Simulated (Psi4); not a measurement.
# CH2FI (fluoroiodomethane) at BLYP/def2-SVP (core potential)

Aim: the vertical ionisation energy of CH2FI (fluoroiodomethane) at BLYP/def2-SVP (core potential), from 2 runs. 

The results are computed with Psi4 1.11.

### Step 1. The system as given

The species is CH2FI (5 atoms), meant as a singlet with charge 0. SMILES: `FCI`. The shape is that of a PBE0-D4/def2-TZVP optimisation.

Bond lengths: F1–C2 1.353 Å, C2–I3 2.142 Å, C2–H4 1.088 Å, C2–H5 1.088 Å. Angles: F1–C2–I3 111.0°, F1–C2–H4 109.9°, F1–C2–H5 109.9°, I3–C2–H4 106.6°, I3–C2–H5 106.6°, H4–C2–H5 112.7°.

### Step 2. Energy and gradient at BLYP/def2-SVP (core potential)

Input file ch2fi.json:

```json
{
  "schema_name": "qcschema_input",
  "schema_version": 1,
  "molecule": {
    "schema_name": "qcschema_molecule",
    "schema_version": 2,
    "symbols": ["F", "C", "I", "H", "H"],
    "geometry": [2.26067936, 1.3434063, -0.33164693, 0.30349002, -0.21561775, 0.19539768, -3.08459995, 1.03538094, -1.63310132, 0.69560819, -2.10137545, -0.52383208, -0.08069131, -0.20068891, 2.21513696],
    "molecular_charge": 0,
    "molecular_multiplicity": 1,
    "fix_symmetry": "c1",
    "fix_com": true,
    "fix_orientation": true
  },
  "driver": "gradient",
  "model": {
    "method": "blyp",
    "basis": "def2-SVP"
  },
  "keywords": {
    "puream": true,
    "e_convergence": 1e-09,
    "d_convergence": 1e-08,
    "scf_type": "pk",
    "dft_radial_points": 99,
    "dft_spherical_points": 590,
    "scf_properties": ["MAYER_INDICES", "LOWDIN_CHARGES", "MULLIKEN_CHARGES"]
  }
}
```

The run is started by

```console
psi4 --qcschema ch2fi.json -n 1 --memory 1600MB
```

stdout:

```text
[...]
    !!!  WARNING: ECP capability is in beta. Please check occupations closely.  !!!
[...]
  Running in c1 symmetry.
[...]
  Nuclear repulsion =  119.814502273818107
[...]
  Multiplicity = 1
[...]
  Nalpha       = 21
  Nbeta        = 21
[...]
    Number of basis functions: 64
[...]
   @RKS iter   1:  -436.43128061392480   -2.60557e+00   9.09171e-03 DIIS/ADIIS
[...]
   @RKS iter  11:  -436.63816190881283   -2.16005e-12   8.13543e-09 DIIS
[...]
    Orbital Energies [Eh]
    ---------------------
    Doubly Occupied:
       1A    -24.300910     2A    -10.042459     3A     -6.605015
       4A     -4.674542     5A     -4.659265     6A     -4.658533
       7A     -1.809757     8A     -1.805309     9A     -1.804715
      10A     -1.792164    11A     -1.792156    12A     -1.096583
      13A     -0.676758    14A     -0.584851    15A     -0.461569
      16A     -0.458930    17A     -0.408387    18A     -0.312206
      19A     -0.288365    20A     -0.228326    21A     -0.221588
[...]
  @RKS Final Energy:  -436.63816190881283
   => Energetics <=
    Nuclear Repulsion Energy =            119.8145022738181069
    One-Electron Energy =                -948.0814051790028998
    Two-Electron Energy =                 430.3931781583380598
    DFT Exchange-Correlation Energy =     -38.7644371619660930
    Empirical Dispersion Energy =           0.0000000000000000
    VV10 Nonlocal Energy =                  0.0000000000000000
    Total Energy =                       -436.6381619088128332
[...]
 Multipole Moments:
 ------------------------------------------------------------------------------------
     Multipole            Electronic (a.u.)      Nuclear  (a.u.)        Total (a.u.)
 ------------------------------------------------------------------------------------
 L = 1.  Multiply by 2.5417464519 to convert [e a0] to [Debye]
 Dipole X            :         54.3716690          -54.3330275            0.0386415
 Dipole Y            :        -34.8623025           34.3794093           -0.4828931
 Dipole Z            :         41.2947054          -40.9486644            0.3460410
 Magnitude           :                                                    0.5953346
[...]
  Mulliken Charges: (a.u.)
   Center  Symbol    Alpha    Beta     Spin     Total
       1     F     4.59453  4.59453  0.00000 -0.18905
       2     C     2.93105  2.93105  0.00000  0.13790
       3     I    12.52931 12.52931  0.00000 -0.05861
       4     H     0.47256  0.47256  0.00000  0.05488
       5     H     0.47256  0.47256  0.00000  0.05488
   Total alpha = 21.00000, Total beta = 21.00000, Total charge = -0.00000
  Lowdin Charges: (a.u.)
   Center  Symbol    Alpha    Beta     Spin     Total
       1     F     4.54329  4.54329  0.00000 -0.08657
[...]
  -Total Gradient:
     Atom            X                  Y                   Z
    ------   -----------------  -----------------  -----------------
       1       -0.010782729926    -0.007538831513     0.002179809966
       2       -0.009135798008    -0.001399056674    -0.001627148372
       3        0.017656715707    -0.005265273868     0.008658011530
       4       -0.001034640622     0.012428617247     0.003053930364
       5        0.003315220809     0.001793665181    -0.012272552781
[...]
```

The result, in JSON:

```text
{
 "driver": "gradient",
 "model": {
  "method": "blyp",
  "basis": "def2-SVP"
 },
 "success": true,
 "return_result": [-0.010782729926170742, -0.00753883151319415, 0.0021798099664654264, -0.009135798007703977, -0.0013990566744112864, -0.00162714837184608, 0.017656715706933127, -0.005265273868052429, 0.008658011529524008, -0.0010346406224987573, 0.012428617247341789, 0.003053930363666496, 0.0033152208094599095, 0.001793665180699679, -0.012272552780859536],
 "properties": {
  "calcinfo_nbasis": 64,
  "calcinfo_nmo": 64,
  "calcinfo_nalpha": 21,
  "calcinfo_nbeta": 21,
  "calcinfo_natom": 5,
  "nuclear_repulsion_energy": 119.8145022738181,
  "return_energy": -436.63816190881283,
  "return_gradient": [-0.010782729926170742, -0.00753883151319415, 0.0021798099664654264, -0.009135798007703977, -0.0013990566744112864, -0.00162714837184608, 0.017656715706933127, -0.005265273868052429, 0.008658011529524008, -0.0010346406224987573, 0.012428617247341789, 0.003053930363666496, 0.0033152208094599095, 0.001793665180699679, -0.012272552780859536],
  "scf_one_electron_energy": -948.0814051790029,
  "scf_two_electron_energy": 430.39317815833806,
  "scf_xc_energy": -38.76443716196609,
  "scf_dipole_moment": [0.03864153380746416, -0.4828931204582787, 0.34604095822166414],
  "scf_total_energy": -436.63816190881283,
  "scf_total_gradient": [-0.010782729926170742, -0.00753883151319415, 0.0021798099664654264, -0.009135798007703977, -0.0013990566744112864, -0.00162714837184608, 0.017656715706933127, -0.005265273868052429, 0.008658011529524008, -0.0010346406224987573, 0.012428617247341789, 0.003053930363666496, 0.0033152208094599095, 0.001793665180699679, -0.012272552780859536],
  "scf_iterations": 11
 }
}
```

Wall time 9.9 s (1 thread of Intel Xeon Platinum 8488C (Sapphire Rapids), shared host); peak memory 0.7 GiB.

### Step 3. The doublet cation: the energy at UBLYP/def2-SVP (core potential)

Input file ch2fi.in:

```
memory 1600 mb

molecule system {
  1 2
  F      1.196300     0.710900    -0.175500
  C      0.160600    -0.114100     0.103400
  I     -1.632300     0.547900    -0.864200
  H      0.368100    -1.112000    -0.277200
  H     -0.042700    -0.106200     1.172200
  units angstrom
  symmetry c1
}

set basis def2-SVP
set reference uks
set puream true
set e_convergence 1e-09
set d_convergence 1e-08
set scf_type pk
set dft_radial_points 99
set dft_spherical_points 590
set maxiter 100

energy_value, wavefunction = energy("blyp", return_wfn=True)
```

The run is started by

```console
psi4 -i ch2fi.in -o ch2fi.out -n 1
```

ch2fi.out:

```text
[...]
    !!!  WARNING: ECP capability is in beta. Please check occupations closely.  !!!
[...]
  Running in c1 symmetry.
[...]
  Nuclear repulsion =  119.814502107405204
[...]
  Multiplicity = 2
[...]
  Nalpha       = 21
  Nbeta        = 20
[...]
    Number of basis functions: 64
[...]
   @UKS iter   1:  -436.02255917560922   -2.20830e+00   1.00698e-02 ADIIS/DIIS
[...]
   @UKS iter  14:  -436.28282936969862   -8.64020e-12   9.20492e-09 DIIS
[...]
   @S^2 Observed:                7.511414100E-01
[...]
    Orbital Energies [Eh]
    ---------------------
    Alpha Occupied:
       1A    -24.530371     2A    -10.283275     3A     -6.916092
       4A     -4.983729     5A     -4.978583     6A     -4.963078
       7A     -2.122341     8A     -2.121716     9A     -2.109050
      10A     -2.104966    11A     -2.101984    12A     -1.322002
      13A     -0.956050    14A     -0.838854    15A     -0.692918
      16A     -0.685688    17A     -0.649407    18A     -0.547764
      19A     -0.533233    20A     -0.519112    21A     -0.499225
    Alpha Virtual:
      22A     -0.312263    23A     -0.165629    24A     -0.136096
      25A     -0.113457    26A      0.001599    27A      0.037316
[...]
  @UKS Final Energy:  -436.28282936969862
   => Energetics <=
    Nuclear Repulsion Energy =            119.8145021074052039
    One-Electron Energy =                -936.6533971986825691
    Two-Electron Energy =                 419.0065521721389814
    DFT Exchange-Correlation Energy =     -38.4504864505602697
    Empirical Dispersion Energy =           0.0000000000000000
    VV10 Nonlocal Energy =                  0.0000000000000000
    Total Energy =                       -436.2828293696986179
[...]
 Multipole Moments:
 ------------------------------------------------------------------------------------
     Multipole            Electronic (a.u.)      Nuclear  (a.u.)        Total (a.u.)
 ------------------------------------------------------------------------------------
 L = 1.  Multiply by 2.5417464519 to convert [e a0] to [Debye]
 Dipole X            :        -35.9951752           36.0756482            0.0804730
 Dipole Y            :          4.8465998           -5.5434283           -0.6968284
 Dipole Z            :        -13.5665619           14.0729227            0.5063608
 Magnitude           :                                                    0.8651283
[...]
```

It took 12 s on 1 thread of Intel Xeon Platinum 8488C (Sapphire Rapids), shared host; peak memory 0.7 GiB.

### Step 4. Summary of results

Level: BLYP/def2-SVP (core potential).

```
                                          quantity          value
                       singlet CH2FI: total energy  -436.63816 Eh
                      singlet CH2FI: dipole moment         1.51 D
                        singlet CH2FI: HOMO energy       -6.03 eV
                        singlet CH2FI: LUMO energy       -1.63 eV
                      singlet CH2FI: HOMO–LUMO gap        4.40 eV
           singlet CH2FI: largest force on an atom     1.047 eV/Å
                      doublet cation: total energy  -436.28283 Eh
doublet cation: HOMO energy (highest over α and β)      -13.33 eV
 doublet cation: LUMO energy (lowest over α and β)      -13.24 eV
                              doublet cation: ⟨S²⟩          0.751
vertical ionisation energy (to the doublet cation)       9.669 eV
```

**Reading.** The vertical ionisation energy comes to 9.67 eV (933 kJ/mol). The largest force (singlet CH2FI) is 1.05 eV/Å: the shape isn't a stationary point for this species at this level. The negative HOMO energy of the first species, 6.03 eV, lies 3.64 eV below that difference. Mulliken charges (singlet CH2FI) run from -0.19 on F1 to +0.14 on C2.
